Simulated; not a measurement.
# Ca2F: one candidate structure, part 3 of 3

Where does Ca2F go from the start given, marcasite type (Pnnm, No. 58)?

DFT PBE, scalar-relativistic, plane waves, PAW.

### Step 6. Changed: ecutwfc 600 eV, occupations.width 0.05

Contents of input.yaml:

```yaml
crystal:
  lattice:
    - [6.1614600537, 0.0, 0.0]
    - [0.0, 7.5968187605, 0.0]
    - [0.0, 0.0, 3.5333073238]
  atoms:
    - { symbol: Ca, position: [0.2622713585, 0.3852055155, 0.0] }
    - { symbol: Ca, position: [0.7377286415, 0.6147944845, 0.0] }
    - { symbol: Ca, position: [0.7622713585, 0.1147944845, 0.5] }
    - { symbol: Ca, position: [0.2377286415, 0.8852055155, 0.5] }
    - { symbol: F, position: [0.0, 0.0, 0.0] }
    - { symbol: F, position: [0.5, 0.5, 0.5] }
basis:
  ecutwfc: "600 eV"
kpoints:
  mp_grid: { grid: [6, 6, 10] }
hamiltonian:
  xc: pbe
scf:
  occupations: { method: gaussian, width: 0.05 }
output:
  forces: true
  eigenvalues: true
  stress: true
relax:
  adjacent_minimum: "off"
  f_tol: 0.01
  max_steps: 80
  cell: { stress_tol: 0.05 }
```

Command:

```bash
$ dft run input.yaml --threads 1 --pin off --max-ram 2560MiB --backend cpu --events-out ev --progress --plain --runs-dir out
```

The log of the run:

```text
Warning: RAYON_NUM_THREADS=1 ignored (pool sized by the plan → 1); use --threads N
Engine: dft, aarch64-unknown-linux-gnu
Pseudopotentials: kind: paw
Pseudopotential: Ca, paw, valence charge 10, recommended cutoff 420 eV (normal), Ca.paw
Pseudopotential: F, paw, valence charge 7, recommended cutoff 420 eV (normal), F.paw
Functional definition: PBE
  parameter kappa = 0.804
  parameter beta = 0.06672455060314922
  exchange = pbe_x(kappa = kappa, mu = beta*pi^2/3)
  correlation = pbe_c(beta = beta)
Crystal: 6 atoms, lattice volume = 165.385 Å³
Basis set: ecut = 600 eV, 5533 PW (Γ), exchange–correlation on 100×128×60 points (8 copies of the dense FFT grid, shifted against one another)
Bands: 33, of which v1, the nominal top of the filled ones, is band 27 counted from 1 (26 counted from 0)
Symmetry: 8 space group operations
Space group: Pnnm (ITA 58), of the structure as read, at distance tolerance 5.5e-5 Å
k-points: 96 of 360
Non-local potential: Ca, projectors of the file, l = 0: 3, l = 1: 2, l = 2: 2
Non-local potential: F, projectors of the file, l = 0: 2, l = 1: 2, l = 2: 1
PAW form: soft (Blöchl's): semilocal exchange-correlation on the pseudo side does not see the compensation charge
PAW one-centre angular grid: Ca, 110 points (default); XC on 64 Gauss nodes
PAW one-centre angular grid: F, 110 points (default); XC on 64 Gauss nodes
Initial density: superposition of atomic densities (neutral atoms: chi_scale 0, normalization atom), corrected by the library's trained network
Initial wavefunctions: pseudopotential atomic-orbital guess
Functional: x = pbe(κ = 0.804, μ = 0.2195149727645171), c = pbe(β = 0.06672455060314922)
SCF iter   1: F=—  HF=-8888.521990 eV  |F-HF|=—  |Δ(HF+E_count)|=         —  Δρ=3.18e-3  dr2=2.01e-2  ethr=1.77e-3  ⟨swp⟩=9.4  Hψ=16260  notcnv=0  defer=2
preconditioner: auto → Kerker (q_TF=auto, 2.264 Å⁻¹)  [metal: Δε(μ)=0.010 eV  Ē_g=6.316 eV  σ=0.050 eV  W_gap=0.11  n_scr=38 (ndim 8)  ℏωp=12.3 eV  f_vac=0.000  D(μ)=5.56/eV (n_scr^D=42)]
SCF iter   2: F=—  HF=-8888.520736 eV  |F-HF|=—  |Δ(HF+E_count)|=   1.25e-3  Δρ=1.60e-3  dr2=6.08e-3  ethr=3.72e-5  ⟨swp⟩=2.0  Hψ=5274  notcnv=0  defer=101
SCF iter   3: F=—  HF=-8888.520309 eV  |F-HF|=—  |Δ(HF+E_count)|=   4.27e-4  Δρ=8.55e-4  dr2=2.30e-3  ethr=1.13e-5  ⟨swp⟩=2.2  Hψ=5290  notcnv=0  defer=101
SCF iter   4: F=—  HF=-8888.520040 eV  |F-HF|=—  |Δ(HF+E_count)|=   2.70e-4  Δρ=2.04e-4  dr2=1.24e-4  ethr=4.26e-6  ⟨swp⟩=2.0  Hψ=3939  notcnv=0  defer=101
SCF iter   5: F=—  HF=-8888.520048 eV  |F-HF|=—  |Δ(HF+E_count)|=   8.88e-6  Δρ=6.76e-5  dr2=1.19e-5  ethr=2.30e-7  ⟨swp⟩=2.0  Hψ=3411  notcnv=0  defer=101
SCF iter   6: F=—  HF=-8888.519958 eV  |F-HF|=—  |Δ(HF+E_count)|=   9.08e-5  Δρ=1.86e-5  dr2=1.16e-6  ethr=2.20e-8  ⟨swp⟩=2.0  Hψ=3940  notcnv=0  defer=101
SCF iter   7: F=—  HF=-8888.519958 eV  |F-HF|=—  |Δ(HF+E_count)|=   8.15e-8  Δρ=8.04e-6  dr2=1.33e-7  ethr=2.15e-9  ⟨swp⟩=2.0  Hψ=5053  notcnv=0  defer=101
SCF iter   8: F=-8888.519958 eV  HF=-8888.519958 eV  |F-HF|=3.51e-9  |Δ(HF+E_count)|=   1.02e-8  Δρ=2.06e-6  dr2=1.54e-8  ethr=1.85e-10  ⟨swp⟩=10.2  Hψ=14447  notcnv=0
SCF 1 converged in 8 iterations: F = -8888.519958 eV  dr2 = 1.54e-8
relax step   1: F+E_penalty+E_count = -8888.51995756 eV  Δ(F+E_penalty+E_count) = +0.000e0 eV  max|allowed force component| = 2.849e-2 eV/Å  Δτ_max = 0.0000 Å  P = +0.014 GPa  Ω = 165.385 Å³  (8 SCF iters, dr2 threshold 1.00e-7 eV, accepted)
Crystal: 6 atoms, lattice volume = 164.795 Å³
Basis set: ecut = 600 eV, 5487 PW (Γ), exchange–correlation on 100×128×60 points (8 copies of the dense FFT grid, shifted against one another)
Initial density: handed on by an earlier stage of this run
Initial wavefunctions: those handed on with the density
iter 1 solved again at ethr=4.08e-5 eV; its pass at ethr=3.10e-3 eV (dr2=2.21e-2 eV) is discarded
SCF iter   1: F=—  HF=-8888.524870 eV  |F-HF|=—  |Δ(HF+E_count)|=         —  Δρ=3.33e-3  dr2=2.25e-2  ethr=4.08e-5  ⟨swp⟩=1.8  Hψ=18623  notcnv=0
preconditioner: auto → Kerker (q_TF=auto, 2.265 Å⁻¹)  [metal: Δε(μ)=0.015 eV  Ē_g=6.211 eV  σ=0.050 eV  W_gap=0.16  n_scr=38 (ndim 8)  ℏωp=12.3 eV  f_vac=0.000  D(μ)=4.60/eV (n_scr^D=38)]
SCF iter   2: F=—  HF=-8888.519308 eV  |F-HF|=—  |Δ(HF+E_count)|=   5.56e-3  Δρ=1.69e-3  dr2=7.05e-3  ethr=4.08e-5  ⟨swp⟩=2.1  Hψ=5147  notcnv=0
SCF iter   3: F=—  HF=-8888.517151 eV  |F-HF|=—  |Δ(HF+E_count)|=   2.16e-3  Δρ=6.38e-4  dr2=1.17e-3  ethr=1.31e-5  ⟨swp⟩=2.0  Hψ=5048  notcnv=0
SCF iter   4: F=—  HF=-8888.516863 eV  |F-HF|=—  |Δ(HF+E_count)|=   2.88e-4  Δρ=4.30e-4  dr2=2.75e-4  ethr=2.17e-6  ⟨swp⟩=2.0  Hψ=4283  notcnv=0
SCF iter   5: F=—  HF=-8888.516686 eV  |F-HF|=—  |Δ(HF+E_count)|=   1.77e-4  Δρ=1.27e-4  dr2=4.37e-5  ethr=5.09e-7  ⟨swp⟩=2.0  Hψ=5102  notcnv=0
SCF iter   6: F=—  HF=-8888.516690 eV  |F-HF|=—  |Δ(HF+E_count)|=   4.07e-6  Δρ=2.31e-5  dr2=1.07e-6  ethr=8.08e-8  ⟨swp⟩=2.1  Hψ=4094  notcnv=0
SCF iter   7: F=-8888.516691 eV  HF=-8888.516691 eV  |F-HF|=6.15e-9  |Δ(HF+E_count)|=   6.96e-7  Δρ=5.08e-6  dr2=7.29e-8  ethr=1.11e-9  ⟨swp⟩=7.4  Hψ=14701  notcnv=0
SCF 2 converged in 7 iterations: F = -8888.516691 eV  dr2 = 7.29e-8
relax step   2: F+E_penalty+E_count = -8888.51669075 eV  Δ(F+E_penalty+E_count) = +3.267e-3 eV  max|allowed force component| = 7.312e-2 eV/Å  Δτ_max = 0.0345 Å  P = +0.099 GPa  Ω = 164.795 Å³  energy of the carried Pulay correction = +1.926e-5 eV  (7 SCF iters, dr2 threshold 6.00e-7 eV, rejected (line search))
Crystal: 6 atoms, lattice volume = 166.143 Å³
Basis set: ecut = 600 eV, 5515 PW (Γ), exchange–correlation on 100×128×60 points (8 copies of the dense FFT grid, shifted against one another)
iter 1 solved again at ethr=2.94e-5 eV; its pass at ethr=3.10e-3 eV (dr2=1.59e-2 eV) is discarded
SCF iter   1: F=—  HF=-8888.531357 eV  |F-HF|=—  |Δ(HF+E_count)|=         —  Δρ=2.75e-3  dr2=1.61e-2  ethr=2.94e-5  ⟨swp⟩=1.7  Hψ=18071  notcnv=0
preconditioner: auto → Kerker (q_TF=auto, 2.262 Å⁻¹)  [metal: Δε(μ)=0.008 eV  Ē_g=6.320 eV  σ=0.050 eV  W_gap=0.09  n_scr=38 (ndim 8)  ℏωp=12.2 eV  f_vac=0.000  D(μ)=5.38/eV (n_scr^D=38)]
SCF iter   2: F=—  HF=-8888.527327 eV  |F-HF|=—  |Δ(HF+E_count)|=   4.03e-3  Δρ=1.30e-3  dr2=4.33e-3  ethr=2.94e-5  ⟨swp⟩=3.0  Hψ=5838  notcnv=0
SCF iter   3: F=—  HF=-8888.526091 eV  |F-HF|=—  |Δ(HF+E_count)|=   1.24e-3  Δρ=6.18e-4  dr2=1.22e-3  ethr=8.02e-6  ⟨swp⟩=2.3  Hψ=5079  notcnv=0
SCF iter   4: F=—  HF=-8888.525742 eV  |F-HF|=—  |Δ(HF+E_count)|=   3.49e-4  Δρ=2.44e-4  dr2=1.94e-4  ethr=2.25e-6  ⟨swp⟩=2.0  Hψ=4033  notcnv=0
SCF iter   5: F=—  HF=-8888.525688 eV  |F-HF|=—  |Δ(HF+E_count)|=   5.42e-5  Δρ=9.15e-5  dr2=2.29e-5  ethr=3.60e-7  ⟨swp⟩=2.1  Hψ=4057  notcnv=0
SCF iter   6: F=—  HF=-8888.525672 eV  |F-HF|=—  |Δ(HF+E_count)|=   1.52e-5  Δρ=1.80e-5  dr2=6.79e-7  ethr=4.24e-8  ⟨swp⟩=2.5  Hψ=4855  notcnv=0
SCF iter   7: F=—  HF=-8888.525586 eV  |F-HF|=—  |Δ(HF+E_count)|=   8.69e-5  Δρ=3.74e-6  dr2=3.94e-8  ethr=1.26e-9  ⟨swp⟩=2.6  Hψ=5461  notcnv=0
SCF iter   8: F=—  HF=-8888.525586 eV  |F-HF|=—  |Δ(HF+E_count)|=   1.78e-9  Δρ=1.03e-6  dr2=2.13e-9  ethr=7.29e-11  ⟨swp⟩=3.0  Hψ=5190  notcnv=0
SCF iter   9: F=—  HF=-8888.525586 eV  |F-HF|=—  |Δ(HF+E_count)|=   1.19e-9  Δρ=2.40e-7  dr2=1.32e-10  ethr=3.94e-12  ⟨swp⟩=3.0  Hψ=5392  notcnv=0
SCF iter  10: F=-8888.525586 eV  HF=-8888.525586 eV  |F-HF|=5.46e-12  |Δ(HF+E_count)|=  4.73e-11  Δρ=7.97e-8  dr2=1.33e-11  ethr=1.00e-12  ⟨swp⟩=5.5  Hψ=10951  notcnv=0
SCF 3 converged in 10 iterations: F = -8888.525586 eV  dr2 = 1.33e-11
relax step   3: F+E_penalty+E_count = -8888.52558554 eV  Δ(F+E_penalty+E_count) = -5.628e-3 eV  max|allowed force component| = 8.407e-3 eV/Å  Δτ_max = 0.0068 Å  P = -0.051 GPa  Ω = 166.143 Å³  energy of the carried Pulay correction = -2.463e-5 eV  (10 SCF iters, accepted)
Crystal: 6 atoms, lattice volume = 165.895 Å³
Basis set: ecut = 600 eV, 5491 PW (Γ), exchange–correlation on 100×128×60 points (8 copies of the dense FFT grid, shifted against one another)
iter 1 solved again at ethr=9.81e-7 eV; its pass at ethr=3.10e-3 eV (dr2=5.30e-4 eV) is discarded
SCF iter   1: F=—  HF=-8888.526070 eV  |F-HF|=—  |Δ(HF+E_count)|=         —  Δρ=4.43e-4  dr2=6.10e-4  ethr=9.81e-7  ⟨swp⟩=2.7  Hψ=16921  notcnv=0
preconditioner: auto → Kerker (q_TF=auto, 2.263 Å⁻¹)  [metal: Δε(μ)=0.009 eV  Ē_g=6.256 eV  σ=0.050 eV  W_gap=0.11  n_scr=38 (ndim 8)  ℏωp=12.2 eV  f_vac=0.000  D(μ)=5.29/eV (n_scr^D=38)]
SCF iter   2: F=—  HF=-8888.525945 eV  |F-HF|=—  |Δ(HF+E_count)|=   1.25e-4  Δρ=2.28e-4  dr2=2.02e-4  ethr=9.81e-7  ⟨swp⟩=3.0  Hψ=5517  notcnv=0
SCF iter   3: F=—  HF=-8888.525895 eV  |F-HF|=—  |Δ(HF+E_count)|=   5.04e-5  Δρ=1.37e-4  dr2=5.26e-5  ethr=3.75e-7  ⟨swp⟩=2.8  Hψ=5242  notcnv=0
SCF iter   4: F=—  HF=-8888.525862 eV  |F-HF|=—  |Δ(HF+E_count)|=   3.31e-5  Δρ=4.21e-5  dr2=5.92e-6  ethr=9.73e-8  ⟨swp⟩=2.0  Hψ=4058  notcnv=0
SCF iter   5: F=—  HF=-8888.525779 eV  |F-HF|=—  |Δ(HF+E_count)|=   8.27e-5  Δρ=1.63e-5  dr2=8.88e-7  ethr=1.10e-8  ⟨swp⟩=2.3  Hψ=4106  notcnv=0
SCF iter   6: F=—  HF=-8888.525779 eV  |F-HF|=—  |Δ(HF+E_count)|=   1.04e-7  Δρ=3.94e-6  dr2=4.21e-8  ethr=1.64e-9  ⟨swp⟩=2.5  Hψ=4679  notcnv=0
SCF iter   7: F=-8888.525779 eV  HF=-8888.525779 eV  |F-HF|=5.82e-11  |Δ(HF+E_count)|=  6.38e-10  Δρ=9.74e-7  dr2=1.84e-9  ethr=5.80e-11  ⟨swp⟩=5.0  Hψ=11178  notcnv=0
SCF 4 converged in 7 iterations: F = -8888.525779 eV  dr2 = 1.84e-9
relax step   4: F+E_penalty+E_count = -8888.52577881 eV  Δ(F+E_penalty+E_count) = -1.933e-4 eV  max|allowed force component| = 9.870e-3 eV/Å  Δτ_max = 0.0048 Å  P = -0.001 GPa  Ω = 165.895 Å³  energy of the carried Pulay correction = -1.659e-5 eV  (7 SCF iters, dr2 threshold 3.13e-8 eV, accepted)
Initial wavefunctions: pseudopotential atomic-orbital guess (no wavefunctions were taken with the density)
iter 1 solved again at ethr=1.28e-7 eV; its pass at ethr=3.10e-3 eV (dr2=6.89e-5 eV) is discarded
SCF iter   1: F=—  HF=-8888.525782 eV  |F-HF|=—  |Δ(HF+E_count)|=         —  Δρ=9.78e-6  dr2=1.29e-8  ethr=1.28e-7  ⟨swp⟩=3.5  Hψ=24348  notcnv=0
eigensolver tolerance schedule: the retry pair's looser diagonalisation over-reported the residual by 5351.89 of it (diagonalisation noise at 0.28 of the residual, at the tolerance the schedule requests for it); recorded, not acted on — ethr = c·dr2/N_el stays at c = 1.0e-1
preconditioner: auto → Kerker (q_TF=auto, 2.263 Å⁻¹)  [metal: Δε(μ)=0.012 eV  Ē_g=6.265 eV  σ=0.050 eV  W_gap=0.13  n_scr=38 (ndim 8)  ℏωp=12.2 eV  f_vac=0.000  D(μ)=5.29/eV (n_scr^D=38)]
SCF iter   2: F=—  HF=-8888.525800 eV  |F-HF|=—  |Δ(HF+E_count)|=   1.74e-5  Δρ=4.94e-6  dr2=4.21e-9  ethr=2.38e-11  ⟨swp⟩=3.2  Hψ=6963  notcnv=0
SCF iter   3: F=—  HF=-8888.525800 eV  |F-HF|=—  |Δ(HF+E_count)|=   1.14e-7  Δρ=8.95e-7  dr2=8.01e-10  ethr=7.80e-12  ⟨swp⟩=2.0  Hψ=5383  notcnv=0
SCF iter   4: F=—  HF=-8888.525800 eV  |F-HF|=—  |Δ(HF+E_count)|=  5.42e-10  Δρ=2.71e-7  dr2=1.40e-10  ethr=1.48e-12  ⟨swp⟩=2.0  Hψ=5109  notcnv=0
SCF iter   5: F=-8888.525800 eV  HF=-8888.525800 eV  |F-HF|=0.00e0  |Δ(HF+E_count)|=  1.82e-12  Δρ=1.24e-7  dr2=4.14e-11  ethr=1.00e-12  ⟨swp⟩=6.9  Hψ=12519  notcnv=0
SCF 5 converged in 5 iterations: F = -8888.525800 eV  dr2 = 4.14e-11
relax step   5: F+E_penalty+E_count = -8888.52579988 eV  Δ(F+E_penalty+E_count) = -2.107e-5 eV  max|allowed force component| = 9.861e-3 eV/Å  Δτ_max = 0.0000 Å  P = -0.001 GPa  Ω = 165.895 Å³  stress off target by 1.25e-2 GPa  SCF on the basis re-selected at this cell (its energy is not comparable with the rows above)  (5 SCF iters)
basis re-selected at this cell: Δ(F+E_penalty+E_count) = -2.107e-5 eV, ΔP = +0.000 GPa vs the last step (what re-selecting the basis moved, of the pressure what is left beyond the Pulay correction that the steps carried, after the strain that the cell walked since its last selection, with what the two solves' SCF thresholds leave and, on support functions, any second-order correction that the steps lacked; it is no measure of the basis error at this ecutwfc). This SCF's stress stands 1.25e-2 GPa from its target on what of the cell is left free (relax.cell.stress_tol is 5.00e-2 GPa) and its largest allowed force component is 9.86e-3 eV/Å (relax.f_tol is 1.00e-2 eV/Å): within both
SCF converged after 5 iterations
Free energy (F): -8888.525800 eV
Harris-Foulkes:  -8888.525800 eV  (|F-HF|=0.00e0)
Internal energy: -8888.519185 eV  (E = F + TS)
E sigma→0 (E₀):  -8888.522493 eV
Entropy (-TS):   -0.006615 eV (-1.102 meV/atom)
Fermi energy:    6.240546 eV
--- Per-component energies (eV) ---
  E_band       = -756.620880
  E_kinetic    = 1518.250302
  E_local      = -4841.052692  (includes V_loc(G=0)·N_el)
  E_nonlocal   = 401.068448
  E_hartree    = 1720.239052
  E_xc         = -706.050580
  E_vxc        = -885.846240  (∫ρ·V_xc dr)
  E_paw        = -3833.719231  (= ΣΔE_a)
  E_vpaw       = -389.519778  (= ΣTr[D̂ρ^β])
  E_aug_tail   = 0.000837  (compensation charges beyond the density's cutoff)
  E_ewald      = -3147.255322
  E_smearing   = -0.006615  (= −TS)
  E_closure    = -0.000000  (closes the sum)
  Σ components = -8888.525800   (vs F -8888.525800, Δ=0.00e0)
--- Forces (eV/Å), atoms counted from 1 ---
  atom   1  Ca     0.00986079     0.00573317     0.00000000
  atom   2  Ca    -0.00986079    -0.00573317     0.00000000
  atom   3  Ca     0.00986079    -0.00573317     0.00000000
  atom   4  Ca    -0.00986079     0.00573317     0.00000000
  atom   5  F     -0.00000000     0.00000000     0.00000000
  atom   6  F     -0.00000000     0.00000000     0.00000000
  max |Σ_I F_I| component: 6.94e-18 eV/Å
--- Stress (GPa, compression-positive) ---
        0.003705       0.000000       0.000000
        0.000000       0.005748       0.000000
        0.000000       0.000000      -0.012535
  P = ⅓ Tr σ = -0.0010 GPa (-0.010 kbar)
--- Band table (eV; the first three rows and the last of 96) ---
  k-point 0: bands = ["-36.1104", "-36.1026", "-36.0878", "-36.0865", "-19.4931", "-19.4551", "-17.1080", "-17.0821", "-17.0660", "-17.0427", "-17.0185", "-17.0104", "-17.0029", "-16.9976", "-16.9831", "-16.9804", "-16.9353", "-16.9272", "-1.2196", "-1.2075", "-1.0076", "-0.9780", "-0.7365", "-0.7242", "2.8663", "5.3540", "5.6087", "6.0464", "6.5312", "7.1135", "7.3679", "7.6725", "8.0371"]
  k-point 1: bands = ["-36.1081", "-36.1007", "-36.0859", "-36.0847", "-19.4905", "-19.4547", "-17.1038", "-17.0816", "-17.0666", "-17.0637", "-17.0602", "-17.0389", "-17.0090", "-17.0051", "-17.0045", "-16.9937", "-16.8999", "-16.8959", "-1.1991", "-1.1886", "-1.0576", "-1.0179", "-0.7248", "-0.7151", "3.0246", "5.4335", "5.6483", "6.1207", "6.5962", "7.1233", "7.4635", "7.7230", "8.1146"]
  k-point 2: bands = ["-36.1022", "-36.0959", "-36.0810", "-36.0799", "-19.4848", "-19.4550", "-17.1415", "-17.1298", "-17.0923", "-17.0709", "-17.0689", "-17.0621", "-17.0485", "-17.0370", "-17.0042", "-16.9907", "-16.8789", "-16.8748", "-1.1752", "-1.1506", "-1.1443", "-1.1196", "-0.6938", "-0.6903", "3.4645", "5.6349", "5.7715", "6.3168", "6.7106", "7.1820", "7.6034", "7.8978", "8.3563"]
  k-point 95: bands = ["-36.0802", "-36.0802", "-36.0723", "-36.0723", "-19.4712", "-19.4712", "-17.2221", "-17.2221", "-17.1778", "-17.1778", "-17.0495", "-17.0495", "-17.0384", "-17.0384", "-16.9898", "-16.9898", "-16.9416", "-16.9416", "-1.3845", "-1.3845", "-1.0589", "-1.0589", "-0.6229", "-0.6229", "6.0839", "6.0839", "6.4303", "6.4303", "6.5044", "6.5044", "7.7389", "7.7389", "7.8519"]
--- Relaxed structure (4 steps of the walk, 3 accepted, 1 SCFs on fresh bases) ---
  F+E_penalty+E_count = -8888.52579988 eV   max|allowed force component| = 9.861e-3 eV/Å   (the final SCF, on the basis selected at the relaxed cell)
  cell:  # Å, volume = 165.8955 Å³
    - [6.185583755534915, 0.0, 0.0]
    - [0.0, 7.66992866227829, 0.0]
    - [0.0, 0.0, 3.4967338614145036]
  atoms:
    - { symbol: Ca, position: [0.2612224130028267, 0.384763356581218, 0.0] }
    - { symbol: Ca, position: [0.7387775869971731, 0.6152366434187818, 0.0] }
    - { symbol: Ca, position: [0.7612224130028268, 0.11523664341878194, 0.5] }
    - { symbol: Ca, position: [0.23877758699717327, 0.8847633565812181, 0.5] }
    - { symbol: F, position: [-2.346201848341522e-20, -2.8543584009740035e-20, 0.0] }
    - { symbol: F, position: [0.5, 0.5, 0.5] }
```

Wall time 3.2 min (1 thread of Arm Neoverse V2, shared host); peak memory 0.87 GiB.

| run | ending | energy change | pressure (GPa) | gap (eV) | force (eV/Å) | cycles | time |
| --- | --- | --- | --- | --- | --- | --- | --- |
| step 5 | converged | 0 | 0.0 | 0.00 | 0.01 | - | 2.2 min |
| variant | converged | -1.9 meV/atom (σ→0) | 0.0 | 0.00 | 0.01 | - | 3.2 min |

Changing the cutoff and smearing moves the energy by -1.9 meV/atom (σ→0 values), and the final volume goes from 165.72 to 165.90 Å³. More than one kind of setting changed, and this run alone doesn't tell their shares apart. Cost: 3.2 min against 2.2 min.

### Step 7. What came out

The summary covers parts 1 to 3.

Formation energies count from the elements, computed with the same settings in runs not shown here.

Rows marked E are candidates relaxed earlier by the same steps.

| candidate | start | space group at the end | atoms | volume (Å³/atom) | energy above the lowest (meV/atom) | gap on the mesh (eV) | formation energy (eV/atom) |
| --- | --- | --- | --- | --- | --- | --- | --- |
| A | marcasite type (Pnnm, No. 58) | Pnnm | 6 | 27.62 | 0.0 | 0.00 | -1.647 |
| E1 | AlB2 type (P6/mmm, No. 191) | P6/mmm | 3 | 34.05 | 1247.8 | 0.00 | -0.399 |

**Reading.** The lowest is A, in Pnnm; E1 follows 1248 meV/atom higher. Other structures, not tried here, may lie lower. With -1.65 eV/atom the lowest lies under the elements, which doesn't yet make it stable against other compounds of them. Spin polarisation is off in the runs that give these values; a magnetic solution could lie lower.
